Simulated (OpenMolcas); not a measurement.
# Ir³⁺ among point charges: CASSCF and CASPT2 levels and susceptibility, part 2 of 2

Aim: the splitting of the states of Ir³⁺ in the field of 6 point charges, its lowest levels with spin-orbit coupling and its magnetic susceptibility.

OpenMolcas 26.06; ANO-RCC-VDZP, DKH2, active space 6 electrons in 5 orbitals (5d), orbitals: per spin and parity. Surroundings: 6 point charges of -1.7 e arranged as a trigonal prism (D3h), 2.1 Å from the ion, with a polar angle of 39.3° against the regular 49.1°. Earlier steps stand in the parts before.

### 7 CASPT2: IPEA 0.25, imaginary shift 0.1 (closed shells correlated: 4f 5s 5p)

a.inp reads:

```
>>> COPY JOB001 $Project.JobIph
&CASPT2
Multistate=5 1 2 3 4 5
NoMult
Frozen=23
IPEA=0.25
Imaginary=0.1
MaxIter=60
WThr=0.0 0.3 0.05
PrWF=0.5
NoMix
>>> COPY JOB002 $Project.JobIph
&CASPT2
Multistate=45 1 2 3 4 5 6 7 8 9 10 11 12 13 14 15 16 17 18 19 20 21 22
23 24 25 26 27 28 29 30 31 32 33 34 35 36 37 38 39 40 41 42 43 44 45
NoMult
Frozen=23
IPEA=0.25
Imaginary=0.1
MaxIter=60
WThr=0.0 0.3 0.05
PrWF=0.5
NoMix
>>> COPY JOB003 $Project.JobIph
&CASPT2
Multistate=50 1 2 3 4 5 6 7 8 9 10 11 12 13 14 15 16 17 18 19 20 21 22
23 24 25 26 27 28 29 30 31 32 33 34 35 36 37 38 39 40 41 42 43 44 45 46
47 48 49 50
NoMult
Frozen=23
IPEA=0.25
Imaginary=0.1
MaxIter=60
WThr=0.0 0.3 0.05
PrWF=0.5
NoMix
```

The log of the run:

```text
Orbital specifications:
      -----------------------

      Symmetry species                           1
                                                 a
      Frozen orbitals                           23
      Inactive orbitals                         11
      Active orbitals                            5
      Secondary orbitals                        20
      Deleted orbitals                           0
      Number of basis functions                 59
Type of calculation                        SS-CASPT2
      Fock operator                              state-specific
      IPEA shift                                 0.25
      Real shift                                 0.00
      Imaginary shift                            0.10
      The input orbitals will be transformed to quasi-canonical
Reference energy:      -17816.5755795687
      E2 (Non-variational):      -0.2847926158
      Shift correction:          -0.0002009439
      E2 (Variational):          -0.2849935597
      Total energy:          -17816.8605731284
      Residual norm:              0.0000008598
      Reference weight:           0.94218
      Contributions to the CASPT2 correlation energy
      Active & Virtual Only:         -0.0753754571
      One Inactive Excited:          -0.1150215963
      Two Inactive Excited:          -0.0943955624
Reference energy:      -17816.5755795678
      E2 (Non-variational):      -0.2853151135
      Shift correction:          -0.0002049013
      E2 (Variational):          -0.2855200148
      Total energy:          -17816.8610995825
      Residual norm:              0.0000009036
      Reference weight:           0.94190
      Contributions to the CASPT2 correlation energy
      Active & Virtual Only:         -0.0755203274
      One Inactive Excited:          -0.1152901606
      Two Inactive Excited:          -0.0945046254
::    CASPT2 Root  1     Total energy: -17816.86057313
::    CASPT2 Root  2     Total energy: -17816.86109958
::    CASPT2 Root  3     Total energy: -17816.82740867
::    CASPT2 Root  4     Total energy: -17816.77940588
::    CASPT2 Root  5     Total energy: -17816.77940601
Orbital specifications:
      -----------------------

      Symmetry species                           1
                                                 a
      Frozen orbitals                           23
      Inactive orbitals                         11
      Active orbitals                            5
      Secondary orbitals                        20
      Deleted orbitals                           0
      Number of basis functions                 59
Type of calculation                        SS-CASPT2
      Fock operator                              state-specific
      IPEA shift                                 0.25
      Real shift                                 0.00
      Imaginary shift                            0.10
      The input orbitals will be transformed to quasi-canonical
Reference energy:      -17816.5229764096
      E2 (Non-variational):      -0.2980713801
      Shift correction:          -0.0002519939
      E2 (Variational):          -0.2983233740
      Total energy:          -17816.8212997837
      Residual norm:              0.0000001239
      Reference weight:           0.93673
      Contributions to the CASPT2 correlation energy
      Active & Virtual Only:         -0.0854723919
      One Inactive Excited:          -0.1142712496
      Two Inactive Excited:          -0.0983277386
Reference energy:      -17816.5229763986
      E2 (Non-variational):      -0.2980681729
      Shift correction:          -0.0002517840
      E2 (Variational):          -0.2983199569
      Total energy:          -17816.8212963555
      Residual norm:              0.0000001238
      Reference weight:           0.93674
      Contributions to the CASPT2 correlation energy
      Active & Virtual Only:         -0.0854693210
      One Inactive Excited:          -0.1142711282
      Two Inactive Excited:          -0.0983277237
::    CASPT2 Root  1     Total energy: -17816.82129978
::    CASPT2 Root  2     Total energy: -17816.82129636
::    CASPT2 Root  3     Total energy: -17816.79891631
::    CASPT2 Root  4     Total energy: -17816.80536928
::    CASPT2 Root  5     Total energy: -17816.80519402
::    CASPT2 Root  6     Total energy: -17816.78809602
::    CASPT2 Root  7     Total energy: -17816.78803239
::    CASPT2 Root  8     Total energy: -17816.77698206
::    CASPT2 Root  9     Total energy: -17816.77699542
::    CASPT2 Root 10     Total energy: -17816.77883380
::    CASPT2 Root 11     Total energy: -17816.78355068
::    CASPT2 Root 12     Total energy: -17816.78354536
::    CASPT2 Root 13     Total energy: -17816.76141888
::    CASPT2 Root 14     Total energy: -17816.76145490
::    CASPT2 Root 15     Total energy: -17816.76140547
::    CASPT2 Root 16     Total energy: -17816.74312490
::    CASPT2 Root 17     Total energy: -17816.74298036
::    CASPT2 Root 18     Total energy: -17816.74673899
::    CASPT2 Root 19     Total energy: -17816.74658359
::    CASPT2 Root 20     Total energy: -17816.74265184
::    CASPT2 Root 21     Total energy: -17816.74310509
::    CASPT2 Root 22     Total energy: -17816.73371222
::    CASPT2 Root 23     Total energy: -17816.73375506
::    CASPT2 Root 24     Total energy: -17816.72565860
::    CASPT2 Root 25     Total energy: -17816.70473706
::    CASPT2 Root 26     Total energy: -17816.70472868
::    CASPT2 Root 27     Total energy: -17816.70044176
::    CASPT2 Root 28     Total energy: -17816.70044088
::    CASPT2 Root 29     Total energy: -17816.70261151
::    CASPT2 Root 30     Total energy: -17816.68725792
Orbital specifications:
      -----------------------

      Symmetry species                           1
                                                 a
      Frozen orbitals                           23
      Inactive orbitals                         11
      Active orbitals                            5
      Secondary orbitals                        20
      Deleted orbitals                           0
      Number of basis functions                 59
Type of calculation                        SS-CASPT2
      Fock operator                              state-specific
      IPEA shift                                 0.25
      Real shift                                 0.00
      Imaginary shift                            0.10
      The input orbitals will be transformed to quasi-canonical
Reference energy:      -17816.5036830312
      E2 (Non-variational):      -0.3068510353
      Shift correction:          -0.0003596336
      E2 (Variational):          -0.3072106689
      Total energy:          -17816.8108937001
      Residual norm:              0.0000005344
      Reference weight:           0.93062
      Contributions to the CASPT2 correlation energy
      Active & Virtual Only:         -0.0924729310
      One Inactive Excited:          -0.1165871365
      Two Inactive Excited:          -0.0977909679
Reference energy:      -17816.4861653189
      E2 (Non-variational):      -0.2981753713
      Shift correction:          -0.0003071561
      E2 (Variational):          -0.2984825273
      Total energy:          -17816.7846478462
      Residual norm:              0.0000001867
      Reference weight:           0.93545
      Contributions to the CASPT2 correlation energy
      Active & Virtual Only:         -0.0840677531
      One Inactive Excited:          -0.1191455098
      Two Inactive Excited:          -0.0949621083
::    CASPT2 Root  1     Total energy: -17816.81089370
::    CASPT2 Root  2     Total energy: -17816.78464785
::    CASPT2 Root  3     Total energy: -17816.78464064
::    CASPT2 Root  4     Total energy: -17816.77314313
::    CASPT2 Root  5     Total energy: -17816.77305453
::    CASPT2 Root  6     Total energy: -17816.75026021
::    CASPT2 Root  7     Total energy: -17816.75022940
::    CASPT2 Root  8     Total energy: -17816.74921552
::    CASPT2 Root  9     Total energy: -17816.74915581
::    CASPT2 Root 10     Total energy: -17816.74861231
::    CASPT2 Root 11     Total energy: -17816.73232432
::    CASPT2 Root 12     Total energy: -17816.73224955
::    CASPT2 Root 13     Total energy: -17816.73093759
::    CASPT2 Root 14     Total energy: -17816.73093341
::    CASPT2 Root 15     Total energy: -17816.71315953
::    CASPT2 Root 16     Total energy: -17816.71297156
::    CASPT2 Root 17     Total energy: -17816.71528276
::    CASPT2 Root 18     Total energy: -17816.71564495
::    CASPT2 Root 19     Total energy: -17816.70140195
::    CASPT2 Root 20     Total energy: -17816.70141987
::    CASPT2 Root 21     Total energy: -17816.70752129
::    CASPT2 Root 22     Total energy: -17816.68484136
::    CASPT2 Root 23     Total energy: -17816.68470981
::    CASPT2 Root 24     Total energy: -17816.69269578
::    CASPT2 Root 25     Total energy: -17816.67206957
::    CASPT2 Root 26     Total energy: -17816.67206959
::    CASPT2 Root 27     Total energy: -17816.66987350
::    CASPT2 Root 28     Total energy: -17816.65871925
::    CASPT2 Root 29     Total energy: -17816.65862133
::    CASPT2 Root 30     Total energy: -17816.65084034
```

Time for this run: 21 s (1 thread of Arm Neoverse V2, shared host).

SS-CASPT2: lowest energy less the reference's lowest, -0.2853 hartree; reference weights 0.923 to 0.945.

States without spin-orbit coupling:

```tsv
state	degeneracy	E (cm-1)	free-ion L (%)
5E	2	0	D (100)
5A1	1	7337	D (100)
3E	2	8678	F (35)
1A1	1	10961	I (62)
3A2	1	12174	H (70)
3A1	1	12212	H (70)
3A2	1	13590	P (39)
3E	2	15972	H (53)
1E	2	16722	I (75)
3E	2	16963	G (55)
5E	2	17872	D (100)
3A2	1	17997	P (53)
3E	2	18402	H (50)
1A1	1	19246	G (69)
1A2	1	19266	G (69)
3E	2	21816	F (70)
3A1	1	21823	G (57)
1E	2	24272	I (59)
1E	2	24504	D (33)
1A1	1	24630	D (41)
3E	2	25059	G (50)
3A2	1	25835	F (61)
3A1	1	25866	F (61)
3E	2	25889	G (44)
```

With spin-orbit coupling:

```json
{"E (cm-1)": "0", "Degeneracy": "2", "Label": "E", "2S+1": "5", "g": "0.00 0.00 11.70"}
{"E (cm-1)": "1660", "Degeneracy": "1", "Label": "A1", "2S+1": "5", "g": ""}
{"E (cm-1)": "1670", "Degeneracy": "1", "Label": "A2", "2S+1": "5", "g": ""}
{"E (cm-1)": "2330", "Degeneracy": "1", "Label": "A1", "2S+1": "3", "g": ""}
{"E (cm-1)": "2860", "Degeneracy": "2", "Label": "E", "2S+1": "5", "g": "0.00 0.00 4.62"}
{"E (cm-1)": "4550", "Degeneracy": "2", "Label": "E", "2S+1": "5", "g": "0.00 0.00 0.69"}
{"E (cm-1)": "6440", "Degeneracy": "1", "Label": "A2", "2S+1": "5", "g": ""}
{"E (cm-1)": "8900", "Degeneracy": "2", "Label": "E", "2S+1": "5", "g": "0.00 0.00 5.96"}
{"E (cm-1)": "9200", "Degeneracy": "1", "Label": "A1", "2S+1": "5", "g": ""}
{"E (cm-1)": "10070", "Degeneracy": "2", "Label": "E", "2S+1": "5", "g": "0.00 0.00 3.66"}
{"E (cm-1)": "12430", "Degeneracy": "1", "Label": "A1", "2S+1": "3", "g": ""}
{"E (cm-1)": "12450", "Degeneracy": "1", "Label": "A2", "2S+1": "3", "g": ""}
{"E (cm-1)": "12600", "Degeneracy": "1", "Label": "A1", "2S+1": "5", "g": ""}
{"E (cm-1)": "14740", "Degeneracy": "2", "Label": "E", "2S+1": "3", "g": "0.00 0.00 2.41"}
{"E (cm-1)": "15200", "Degeneracy": "2", "Label": "E", "2S+1": "5", "g": "0.00 0.00 6.74"}
{"E (cm-1)": "15970", "Degeneracy": "2", "Label": "E", "2S+1": "3", "g": "0.00 0.00 9.63"}
{"E (cm-1)": "17000", "Degeneracy": "2", "Label": "E", "2S+1": "3", "g": "0.00 0.00 3.00"}
{"E (cm-1)": "17200", "Degeneracy": "1", "Label": "A1", "2S+1": "3", "g": ""}
{"E (cm-1)": "17600", "Degeneracy": "1", "Label": "A1", "2S+1": "3", "g": ""}
{"E (cm-1)": "17610", "Degeneracy": "1", "Label": "A2", "2S+1": "3", "g": ""}
{"E (cm-1)": "17910", "Degeneracy": "1", "Label": "A2", "2S+1": "3", "g": ""}
{"E (cm-1)": "17940", "Degeneracy": "2", "Label": "E", "2S+1": "3", "g": "0.00 0.00 2.76"}
{"E (cm-1)": "19060", "Degeneracy": "2", "Label": "E", "2S+1": "3", "g": "0.00 0.00 2.79"}
{"E (cm-1)": "19280", "Degeneracy": "2", "Label": "E", "2S+1": "3", "g": "0.00 0.00 4.89"}
```

Powder χT (cm³ K/mol): 4.28 at 2 K, 4.28 at 5 K, 4.29 at 10 K, 4.30 at 20 K, 4.33 at 50 K, 4.37 at 100 K, 4.42 at 150 K, 4.46 at 200 K, 4.51 at 250 K, 4.55 at 300 K.

### 8 The methods side by side

A. CASSCF
B. SS-CASPT2, IPEA 0.25, imaginary shift 0.1 (closed shells correlated: 4f 5s 5p)

```tsv
method	ground state	first state of that spin (cm-1)	first gap with spin-orbit (cm-1)	χT at 300 K
A	5E	5A1 8389	1823.5	4.56
B	5E	5A1 7337	1661.5	4.55
```

### 9 Summary of results

The summary covers parts 1 to 2.

```
                                            quantity                                                                           value
                                              method  SS-CASPT2, IPEA 0.25, imaginary shift 0.1 (closed shells correlated: 4f 5s 5p)
                              spin-free ground state                                                  5E, 2-fold in its orbital part
first state of the same spin within the active space                                                                5A1 at 7340 cm⁻¹
                                        lowest level                                                 2-fold E, g = 0.00, 0.00, 11.70
                                          next level                                                                     1661.5 cm⁻¹
                                         χT at 300 K                                                                  4.55 cm³ K/mol
                           effective moment at 300 K                                                                         6.03 μB
```

Cost by method:

```tsv
method	time of its own steps	time with the reference
A. CASSCF	23 s	23 s
B. SS-CASPT2, IPEA 0.25, imaginary shift 0.1, +4f 5s 5p	21 s	44 s
```

Times are of one thread on a shared host.

The spin-free ground state (5E) comes to 100 % from free-ion D terms and keeps the highest spin of the shell. χT at 300 K is 4.55, against 3.01 cm³ K/mol for the spin alone, so orbital moment adds to it. An active space of the d shell alone favours high spin; real ions in strong fields can be low spin. CASPT2 does not keep the components of a term degenerate, and the means are used. The field of point charges can differ much from that of real complexes. With metal d orbitals alone active, the gaps between spin states are rough; where two lie within a few thousand cm-1, their order is open. This is an electrostatic model: the charges have no orbitals.
